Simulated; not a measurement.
# C3H3F3O2 (methyl trifluoroacetate): HF/3-21G

What is the energy change on altering one bond length of C3H3F3O2 (methyl trifluoroacetate) at HF/3-21G? 

Program for the calculation: unnamed code.

64 further runs of the same task are left out: 64 set aside as unsound or not needed. Runs told in other sessions of the task aren't counted.

**1. The structure to begin with**

The species is C3H3F3O2 (11 atoms), meant as a singlet with charge 0. SMILES: `COC(=O)C(F)(F)F`. Geometry: relaxed at PBE0-D4/def2-TZVP. This is one conformer, not always the lowest.

Bond lengths: C1–O2 1.430 Å, O2–C3 1.320 Å, C3–O4 1.193 Å, C3–C5 1.545 Å, C5–F6 1.334 Å, C5–F7 1.321 Å, C5–F8 1.333 Å, C1–H9 1.086 Å, C1–H10 1.090 Å, C1–H11 1.090 Å. Some angles: C1–O2–C3 115.3°, O2–C3–O4 127.1°, O2–C3–C5 109.6°, O4–C3–C5 123.3°, C3–C5–F6 110.4°, C3–C5–F7 110.4°, C3–C5–F8 110.6°, F6–C5–F7 108.6°, F6–C5–F8 108.2°, F7–C5–F8 108.6°.

**2. A single-point energy at HF/3-21G**

File run.yaml:

```yaml
crystal:
  periodic: [false, false, false]
  atoms:
    - {symbol: C, position_ang: [0.987340, -1.388300, 0.800210]}
    - {symbol: O, position_ang: [0.048370, -0.316560, 0.677640]}
    - {symbol: C, position_ang: [-0.029210, 0.230460, -0.520820]}
    - {symbol: O, position_ang: [0.592550, -0.074050, -1.492370]}
    - {symbol: C, position_ang: [-1.073790, 1.368470, -0.504200]}
    - {symbol: F, position_ang: [-0.719200, 2.313270, 0.367600]}
    - {symbol: F, position_ang: [-1.175430, 1.917080, -1.701670]}
    - {symbol: F, position_ang: [-2.270350, 0.900460, -0.147950]}
    - {symbol: H, position_ang: [0.921890, -1.718460, 1.833240]}
    - {symbol: H, position_ang: [1.992680, -1.035020, 0.570100]}
    - {symbol: H, position_ang: [0.725140, -2.197350, 0.118230]}
basis:
  gaussian:
    orbitals: 3-21G.json
hamiltonian:
  xc: hf
accuracy: high
output: {orbitals: {seedname: orbitals}}
```

The basis set 3-21G is read from a file made from the Basis Set Exchange's data (not shown).

The run is started by

```console
$ dft run run.yaml --threads 1 --pin off --max-ram 3480MiB --events-out events.jsonl --progress --plain --runs-dir runs
```

Log:

```text
Warning: RAYON_NUM_THREADS=1 ignored (pool sized by the plan → 1); use --threads N
Functional definition: HF
  name "HF"
  exchange = exact_x
  correlation = 0
1800 factors; integrals over basis functions are off by at most 9.7e-9 eV
mean field evaluation 1: about -15239.6874 eV, gradient 5.4e1 eV
mean field evaluation 2: about -15240.3385 eV, gradient 5.5e1 eV
mean field evaluation 4: about -15246.6713 eV, gradient 4.8e0 eV
mean field evaluation 8: about -15246.7747 eV, gradient 6.2e-1 eV
mean field evaluation 16: about -15246.7779 eV, gradient 7.7e-6 eV
mean field -15246.77788838 eV, -560.3087527607 hartree, gradient 1.1e-8 eV, S^2 0.000000; 0 other end points of the search recorded, 0 dependent functions left out
reference -15246.77788838 eV, -560.3087527607 hartree; 32, 32 occupied and 46, 46 virtual orbitals, 1800 factors
Total energy: -15246.77788838 eV, -560.3087527607 hartree
```

Wall time 2 s (1 thread of Arm Neoverse V1, shared host); peak memory 0.22 GiB.

**3. The distorted shape at the same level**

File in.yaml:

```yaml
basis:
  gaussian:
    orbitals: 3-21G.json
crystal:
  periodic: [false, false, false]
  atoms:
    - {symbol: C, position_ang: [0.183070, -1.670923, 0.984298]}
    - {symbol: O, position_ang: [-0.755900, -0.599183, 0.861728]}
    - {symbol: C, position_ang: [-0.833480, -0.052163, -0.336732]}
    - {symbol: O, position_ang: [-0.211720, -0.356673, -1.308282]}
    - {symbol: C, position_ang: [-1.878060, 1.085847, -0.320112]}
    - {symbol: F, position_ang: [-1.523470, 2.030647, 0.551688]}
    - {symbol: F, position_ang: [-1.979700, 1.634457, -1.517582]}
    - {symbol: F, position_ang: [-3.074620, 0.617837, 0.036138]}
    - {symbol: H, position_ang: [0.117620, -2.001083, 2.017328]}
    - {symbol: H, position_ang: [1.992680, -1.035020, 0.570100]}
    - {symbol: H, position_ang: [-0.079130, -2.479973, 0.302318]}
magnetization:
  spin_polarized: false
hamiltonian:
  xc: hf
accuracy: high
output: {orbitals: {seedname: orbitals}}
```

The basis set 3-21G is read from a file made from the Basis Set Exchange's data (not shown).

The run is started by

```console
$ dft run in.yaml --threads 1 --pin off --max-ram 3480MiB --events-out events.jsonl --progress --plain --runs-dir runs
```

Log:

```text
Warning: RAYON_NUM_THREADS=1 ignored (pool sized by the plan → 1); use --threads N
[... 4 set-up lines as earlier in the session ...]
1801 factors; integrals over basis functions are off by at most 8.3e-9 eV
mean field evaluation 1: about -15235.4722 eV, gradient 5.4e1 eV
mean field evaluation 2: about -15236.1427 eV, gradient 5.5e1 eV
mean field evaluation 4: about -15242.6316 eV, gradient 5.1e0 eV
mean field evaluation 8: about -15242.7489 eV, gradient 6.6e-1 eV
mean field evaluation 16: about -15242.7526 eV, gradient 1.5e-8 eV
mean field -15242.75264856 eV, -560.1608279259 hartree, gradient 1.9e-8 eV, S^2 0.000000; 0 other end points of the search recorded, 0 dependent functions left out
reference -15242.75264856 eV, -560.1608279259 hartree; 32, 32 occupied and 46, 46 virtual orbitals, 1801 factors
Total energy: -15242.75264856 eV, -560.1608279259 hartree
```

It took 2 s on 1 thread of Arm Neoverse V1, shared host; peak memory 0.22 GiB.

**4. Outcome**

At HF/3-21G:

| quantity | value |
| --- | --- |
| first shape: total energy | -560.30875 Eh |
| first shape: HOMO energy | -13.21 eV |
| first shape: LUMO energy | 3.60 eV |
| first shape: HOMO–LUMO gap | 16.81 eV |
| distorted shape: total energy | -560.16083 Eh |
| distorted shape: HOMO energy | -10.89 eV |
| distorted shape: LUMO energy | 1.69 eV |
| distorted shape: HOMO–LUMO gap | 12.58 eV |
| energy change with the C1–H10 bond stretched from 1.090 to 1.962 Å | 4.025 eV |

What this shows: With the C1–H10 bond stretched from 1.090 to 1.962 Å the energy rises by 4.03 eV (93 kcal/mol). The first shape isn't relaxed at this level, so the change isn't measured from a minimum. A restricted reference can't describe the breaking bond well at this length.
